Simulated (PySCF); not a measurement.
# C4H11B: NMR shifts at several levels of theory, part 2 of 2

PySCF 2.14.0. Atoms count from 0.

### Step 8. Nuclear shieldings: PBE0/cc-pVTZ

What the job is given:

```
{"job": {"kind": "nmr", "xc": "PBE0", "basis": "cc-pVTZ", "pop": true}, "charge": 0, "multiplicity": 1}
C      2.295751    -0.653994    -0.200127
B      1.506997     0.430659     0.602277
C     -0.045960     0.634022     0.563092
C     -0.893132    -0.251873    -0.342346
C     -2.381801     0.053915    -0.280586
H      3.168240    -1.048103     0.344491
H      1.694899    -1.483518    -0.600132
H      2.720817    -0.112697    -1.070167
H      2.144854     1.209413     1.287327
H     -0.378450     0.541023     1.619332
H     -0.233409     1.706600     0.352151
H     -0.541944    -0.153042    -1.384773
H     -0.726250    -1.311230    -0.078795
H     -2.963617    -0.599635    -0.949165
H     -2.773868    -0.080571     0.740919
H     -2.586971     1.096777    -0.572889
```

With the program's defaults for keys left out, this is: GIAO PBE0/cc-pVTZ NMR shielding, non-relativistic, gas phase.

What it wrote:

```text
coarse grid: 12256 points
cycle   1  E = -183.6657888795  dE =  9.974e-02  |g| = 4.696e-01  |ddm| = 7.677e+00
cycle   2  E = -183.6528114539  dE =  1.298e-02  |g| = 5.276e-01  |ddm| = 1.805e+00
cycle   3  E = -183.7258966410  dE = -7.309e-02  |g| = 3.127e-02  |ddm| = 9.581e-01
cycle   4  E = -183.7260632828  dE = -1.666e-04  |g| = 1.886e-02  |ddm| = 7.020e-02
cycle   5  E = -183.7261491364  dE = -8.585e-05  |g| = 3.569e-03  |ddm| = 3.294e-02
cycle   6  E = -183.7261521755  dE = -3.039e-06  |g| = 5.115e-04  |ddm| = 6.593e-03
final grid: 115136 points
cycle   7  E = -183.7178393081  dE = -9.055e-05  |g| = 8.393e-03  |ddm| = 1.335e-01
cycle   8  E = -183.7178335435  dE =  5.765e-06  |g| = 9.573e-03  |ddm| = 3.185e-02
cycle   9  E = -183.7178566196  dE = -2.308e-05  |g| = 4.415e-04  |ddm| = 1.637e-02
cycle  10  E = -183.7178566572  dE = -3.763e-08  |g| = 2.249e-04  |ddm| = 9.732e-04
cycle  11  E = -183.7178566694  dE = -1.213e-08  |g| = 4.079e-05  |ddm| = 4.059e-04
cycle  12  E = -183.7178566698  dE = -3.913e-10  |g| = 5.857e-06  |ddm| = 7.459e-05
converged SCF energy = -183.7178566698

GIAO shielding tensors (ppm)
atom      isotropic    diamagn.    paramagn.     s11        s22        s33       span
  0 C      174.405     244.888     -70.483    148.369    179.447    195.401     47.032
  1 B       17.135     193.859    -176.724    -63.250     -5.739    120.393    183.643
  2 C      150.112     239.636     -89.525    119.014    159.124    172.197     53.183
  3 C      165.732     242.619     -76.887    160.257    164.267    172.673     12.416
  4 C      168.827     240.867     -72.040    156.047    162.497    187.936     31.890
  5 H       29.958      28.937       1.022     26.374     27.896     35.605      9.231
  6 H       29.829      30.168      -0.339     25.716     30.537     33.235      7.519
  7 H       31.014      28.856       2.159     26.650     29.728     36.665     10.015
  8 H       23.788      30.082      -6.294     18.910     25.771     26.683      7.772
  9 H       29.886      29.648       0.237     26.059     28.797     34.801      8.742
 10 H       29.628      29.861      -0.233     25.804     28.643     34.438      8.634
 11 H       29.826      31.445      -1.618     24.784     29.893     34.803     10.019
 12 H       29.634      31.340      -1.707     24.610     29.607     34.683     10.074
 13 H       30.076      28.590       1.486     25.598     27.744     36.885     11.287
 14 H       30.455      28.840       1.615     27.009     28.354     36.001      8.992
 15 H       30.457      28.880       1.577     26.933     28.421     36.017      9.084
```

It took 44 s on 1 thread of Arm Neoverse V1, shared host; peak memory 1 GiB.

Key values: δ C2 37.2, C3 21.6, C4 18.5, C0 12.9, H8 7.50, H11 1.56 ppm (means over like atoms).

### Step 9. Shielding tensors: PBE0/aug-cc-pVDZ

Same as in step 8 but for these lines:

```diff
@@ -1,2 +1,2 @@
-{"job": {"kind": "nmr", "xc": "PBE0", "basis": "cc-pVTZ", "pop": true}, "charge": 0, "multiplicity": 1}
+{"job": {"kind": "nmr", "xc": "PBE0", "basis": "aug-cc-pVDZ", "pop": true}, "charge": 0, "multiplicity": 1}
 C      2.295751    -0.653994    -0.200127
```

Level: GIAO PBE0/aug-cc-pVDZ NMR shielding, non-relativistic, gas phase.

What it wrote:

```text
coarse grid: 12256 points
cycle   1  E = -183.6078318592  dE =  1.351e-01  |g| = 4.491e-01  |ddm| = 9.145e+00
cycle   2  E = -183.5960749917  dE =  1.176e-02  |g| = 4.993e-01  |ddm| = 2.180e+00
cycle   3  E = -183.6644664693  dE = -6.839e-02  |g| = 3.003e-02  |ddm| = 1.046e+00
cycle   4  E = -183.6646513316  dE = -1.849e-04  |g| = 1.618e-02  |ddm| = 1.036e-01
cycle   5  E = -183.6647175266  dE = -6.620e-05  |g| = 3.124e-03  |ddm| = 3.692e-02
cycle   6  E = -183.6647200779  dE = -2.551e-06  |g| = 4.162e-04  |ddm| = 8.372e-03
final grid: 115136 points
cycle   7  E = -183.6724721109  dE = -3.486e-05  |g| = 8.180e-03  |ddm| = 2.458e-01
cycle   8  E = -183.6724661647  dE =  5.946e-06  |g| = 9.479e-03  |ddm| = 4.547e-02
cycle   9  E = -183.6724901560  dE = -2.399e-05  |g| = 3.919e-04  |ddm| = 2.015e-02
cycle  10  E = -183.6724901921  dE = -3.618e-08  |g| = 1.544e-04  |ddm| = 1.229e-03
cycle  11  E = -183.6724901982  dE = -6.025e-09  |g| = 3.021e-05  |ddm| = 4.279e-04
cycle  12  E = -183.6724901984  dE = -2.416e-10  |g| = 5.623e-06  |ddm| = 1.045e-04
converged SCF energy = -183.6724901984

GIAO shielding tensors (ppm)
atom      isotropic    diamagn.    paramagn.     s11        s22        s33       span
  0 C      183.142     188.951      -5.809    159.344    187.652    202.431     43.087
  1 B       26.715     215.028    -188.313    -49.855      5.285    124.715    174.570
  2 C      159.652     191.959     -32.307    129.546    168.236    181.174     51.628
  3 C      172.762     199.477     -26.715    167.457    170.845    179.985     12.527
  4 C      177.138     206.615     -29.477    165.624    170.635    195.155     29.531
  5 H       30.007      30.478      -0.471     26.545     27.981     35.495      8.950
  6 H       29.888      23.928       5.959     25.924     30.620     33.120      7.196
  7 H       30.982      23.955       7.028     26.730     29.682     36.534      9.804
  8 H       23.596      21.078       2.518     18.890     25.740     26.158      7.268
  9 H       29.872      22.976       6.896     26.140     28.767     34.710      8.571
 10 H       29.620      23.653       5.966     25.890     28.614     34.355      8.465
 11 H       29.895      26.555       3.340     24.967     29.945     34.773      9.806
 12 H       29.704      26.113       3.592     24.769     29.656     34.688      9.919
 13 H       30.087      27.414       2.674     25.645     27.810     36.807     11.163
 14 H       30.491      26.279       4.212     27.121     28.405     35.946      8.825
 15 H       30.496      26.389       4.107     27.047     28.476     35.965      8.917
```

It took 25 s on 1 thread of Arm Neoverse V1, shared host; peak memory 0.96 GiB.

Key values: δ C2 35.5, C3 22.4, C4 18.0, C0 12.0, H8 7.80, H9 1.65 ppm (means over like atoms).

### Step 10. NMR shieldings: PBE0/IGLO-III

Same as in step 9 but for these lines:

```diff
@@ -1,2 +1,2 @@
-{"job": {"kind": "nmr", "xc": "PBE0", "basis": "aug-cc-pVDZ", "pop": true}, "charge": 0, "multiplicity": 1}
+{"job": {"kind": "nmr", "xc": "PBE0", "basis": "IGLO-III", "pop": true}, "charge": 0, "multiplicity": 1}
 C      2.295751    -0.653994    -0.200127
```

Method: GIAO PBE0/IGLO-III NMR shielding, non-relativistic, gas phase.

What it wrote:

```text
coarse grid: 12256 points
cycle   1  E = -183.6697629793  dE =  9.982e-02  |g| = 4.733e-01  |ddm| = 2.303e+00
cycle   2  E = -183.6563675068  dE =  1.340e-02  |g| = 5.288e-01  |ddm| = 6.416e-01
cycle   3  E = -183.7299258371  dE = -7.356e-02  |g| = 3.312e-02  |ddm| = 3.155e-01
cycle   4  E = -183.7301040820  dE = -1.782e-04  |g| = 1.986e-02  |ddm| = 3.084e-02
cycle   5  E = -183.7301982310  dE = -9.415e-05  |g| = 3.800e-03  |ddm| = 1.172e-02
cycle   6  E = -183.7302016145  dE = -3.383e-06  |g| = 5.457e-04  |ddm| = 2.419e-03
final grid: 115136 points
cycle   7  E = -183.7274788596  dE = -9.487e-05  |g| = 8.109e-03  |ddm| = 6.777e-02
cycle   8  E = -183.7274735410  dE =  5.319e-06  |g| = 9.225e-03  |ddm| = 1.088e-02
cycle   9  E = -183.7274949713  dE = -2.143e-05  |g| = 4.319e-04  |ddm| = 4.928e-03
cycle  10  E = -183.7274950033  dE = -3.199e-08  |g| = 2.446e-04  |ddm| = 4.265e-04
cycle  11  E = -183.7274950176  dE = -1.436e-08  |g| = 4.205e-05  |ddm| = 1.460e-04
cycle  12  E = -183.7274950180  dE = -4.044e-10  |g| = 6.198e-06  |ddm| = 2.994e-05
converged SCF energy = -183.7274950180

GIAO shielding tensors (ppm)
atom      isotropic    diamagn.    paramagn.     s11        s22        s33       span
  0 C      171.019     251.175     -80.157    144.026    176.370    192.660     48.634
  1 B        9.170     190.517    -181.347    -73.546    -14.599    115.655    189.200
  2 C      145.573     250.188    -104.615    113.496    154.556    168.667     55.171
  3 C      161.685     251.505     -89.820    156.228    160.116    168.712     12.484
  4 C      164.876     242.527     -77.652    151.523    158.411    184.692     33.169
  5 H       30.063      28.170       1.892     26.505     28.010     35.672      9.167
  6 H       29.926      32.051      -2.125     25.811     30.645     33.322      7.511
  7 H       31.081      28.870       2.211     26.773     29.756     36.713      9.940
  8 H       23.820      29.723      -5.903     19.069     25.781     26.610      7.541
  9 H       29.954      31.095      -1.141     26.119     28.881     34.861      8.742
 10 H       29.700      31.317      -1.617     25.859     28.742     34.500      8.642
 11 H       29.893      33.167      -3.273     24.827     29.999     34.853     10.026
 12 H       29.711      33.092      -3.381     24.664     29.716     34.753     10.089
 13 H       30.165      26.824       3.341     25.666     27.886     36.944     11.278
 14 H       30.535      28.258       2.277     27.057     28.472     36.075      9.018
 15 H       30.538      28.300       2.238     26.985     28.536     36.094      9.108
```

It took 52 s on 1 thread of Arm Neoverse V1, shared host; peak memory 0.98 GiB.

In short: δ C2 38.2, C3 22.1, C4 18.9, C0 12.8, H8 7.55, H11 1.57 ppm (means over like atoms).

### Step 11. Nuclear shieldings: PBE0/pcSseg-0

Same as in step 10 but for these lines:

```diff
@@ -1,2 +1,2 @@
-{"job": {"kind": "nmr", "xc": "PBE0", "basis": "IGLO-III", "pop": true}, "charge": 0, "multiplicity": 1}
+{"job": {"kind": "nmr", "xc": "PBE0", "basis": "pcSseg-0", "pop": true}, "charge": 0, "multiplicity": 1}
 C      2.295751    -0.653994    -0.200127
```

With the program's defaults for keys left out, this is: GIAO PBE0/pcSseg-0 NMR shielding, non-relativistic, gas phase.

What it wrote:

```text
coarse grid: 12256 points
cycle   1  E = -183.2406980937  dE =  4.956e-02  |g| = 3.516e-01  |ddm| = 3.412e+00
cycle   2  E = -183.2393049305  dE =  1.393e-03  |g| = 3.672e-01  |ddm| = 8.264e-01
cycle   3  E = -183.2747714601  dE = -3.547e-02  |g| = 1.449e-02  |ddm| = 4.315e-01
cycle   4  E = -183.2748161018  dE = -4.464e-05  |g| = 8.686e-03  |ddm| = 3.251e-02
cycle   5  E = -183.2748371518  dE = -2.105e-05  |g| = 1.493e-03  |ddm| = 1.156e-02
cycle   6  E = -183.2748377115  dE = -5.597e-07  |g| = 3.742e-04  |ddm| = 2.040e-03
final grid: 115136 points
cycle   7  E = -183.2511017107  dE = -1.811e-05  |g| = 5.449e-03  |ddm| = 2.514e-02
cycle   8  E = -183.2511002540  dE =  1.457e-06  |g| = 5.985e-03  |ddm| = 1.197e-02
cycle   9  E = -183.2511093981  dE = -9.144e-06  |g| = 1.092e-04  |ddm| = 6.377e-03
cycle  10  E = -183.2511094005  dE = -2.366e-09  |g| = 7.598e-05  |ddm| = 2.786e-04
cycle  11  E = -183.2511094020  dE = -1.451e-09  |g| = 1.119e-05  |ddm| = 8.881e-05
cycle  12  E = -183.2511094020  dE = -3.439e-11  |g| = 1.865e-06  |ddm| = 1.898e-05
converged SCF energy = -183.2511094020

GIAO shielding tensors (ppm)
atom      isotropic    diamagn.    paramagn.     s11        s22        s33       span
  0 C      175.761     257.676     -81.915    146.875    182.452    197.955     51.080
  1 B       13.313     183.036    -169.723    -70.189    -13.834    123.962    194.151
  2 C      155.417     251.728     -96.311    123.065    165.918    177.268     54.203
  3 C      173.656     245.428     -71.772    166.371    172.195    182.402     16.032
  4 C      173.486     244.661     -71.175    160.108    167.603    192.746     32.638
  5 H       31.284      29.426       1.858     27.899     28.947     37.005      9.106
  6 H       31.128      32.024      -0.896     26.967     32.388     34.030      7.064
  7 H       32.130      29.846       2.284     27.912     30.486     37.992     10.080
  8 H       24.248      28.794      -4.546     19.982     25.940     26.823      6.841
  9 H       31.423      31.307       0.116     27.409     30.159     36.700      9.291
 10 H       31.215      31.533      -0.318     27.210     30.123     36.313      9.103
 11 H       31.435      31.758      -0.323     25.916     31.659     36.731     10.814
 12 H       31.261      31.666      -0.405     25.682     31.446     36.654     10.972
 13 H       31.504      28.828       2.676     26.684     29.070     38.757     12.074
 14 H       31.757      28.986       2.772     27.995     29.714     37.563      9.569
 15 H       31.769      29.005       2.764     27.957     29.769     37.580      9.623
```

Wall time 5 s (1 thread of Arm Neoverse V1, shared host); peak memory 0.46 GiB.

Key values: δ C2 38.1, C4 20.0, C3 19.9, C0 17.8, H8 8.58, H9 1.51 ppm (means over like atoms).

### Step 12. Comparing the runs: NMR shifts

Shifts (ppm) of some atoms, chosen among heavy atoms and hydrogens apart, means over like atoms, with basis size and wall time:

| run | C2 | C3 | C4 | C0 | H8 | H11 | B1 | functions | time |
| --- | --- | --- | --- | --- | --- | --- | --- | --- | --- |
| PBE0/6-31G* | 33.0 | 19.9 | 18.0 | 12.9 | 7.77 | 1.75 | 79.6 | 92 | 7.8 s |
| PBE0/6-311+G(2d,p) | 37.0 | 21.0 | 17.9 | 12.4 | 7.64 | 1.54 | 85.7 | 201 | 23 s |
| PBE0/def2-SVP | 34.3 | 19.8 | 17.8 | 12.7 | 7.57 | 1.43 | 83.3 | 125 | 12 s |
| PBE0/def2-TZVP | 37.5 | 21.9 | 18.7 | 12.5 | 7.65 | 1.56 | 86.7 | 221 | 39 s |
| PBE0/cc-pVDZ | 36.5 | 22.5 | 19.2 | 13.7 | 7.68 | 1.53 | 84.1 | 125 | 11 s |
| PBE0/cc-pVTZ | 37.2 | 21.6 | 18.5 | 12.9 | 7.50 | 1.56 | 85.6 | 304 | 44 s |
| PBE0/aug-cc-pVDZ | 35.5 | 22.4 | 18.0 | 12.0 | 7.80 | 1.60 | 83.5 | 214 | 25 s |
| PBE0/IGLO-III | 38.2 | 22.1 | 18.9 | 12.8 | 7.55 | 1.57 | 90.8 | 285 | 52 s |
| PBE0/pcSseg-0 | 38.1 | 19.9 | 20.0 | 17.8 | 8.58 | 1.48 | 91.6 | 67 | 5 s |

### Step 13. Results

What follows sums up all 2 parts.

| quantity | value |
| --- | --- |
| point group | C1 |
| rotational constants (main isotopes) | 12.06, 2.26, 1.99 GHz |
| 13C shifts against TMS (PBE0/6-31G*) | 33.0, 19.9, 18.0, 12.9 ppm |
| 1H shifts against TMS (PBE0/6-31G*, means over atoms taken as alike) | 7.77, 1.75, 1.61, 1.06, 1.02 ppm |
| 11B shifts against BF3·OEt2 (PBE0/6-31G*) | 79.6 ppm |
| range of the shift of B1 | 79.6 to 91.6 ppm |

**Reading.** Single values in the summary come from the first sound run of each kind (PBE0/6-31G*), which need not be the best level. The start of the PBE0/def2-SVP relaxation was shaken at random by about 0.01 Å, so part of the energy gained, and of the first lengths quoted, undoes that. The optimisation took 8 steps and gained 0.187 eV; among the close pairs (by a distance rule), C0–H5 changed most, from 1.054 to 1.101 Å. No frequency check was run at this level, so the end point may be a saddle. At PBE0/6-31G*: The widest tensor belongs to B1: span 168 ppm, with a paramagnetic part of -160 ppm. In ppm, B1 moves most: its shift spreads over 11.9 ppm, from 79.6 (PBE0/6-31G*) to 91.6 (PBE0/pcSseg-0).
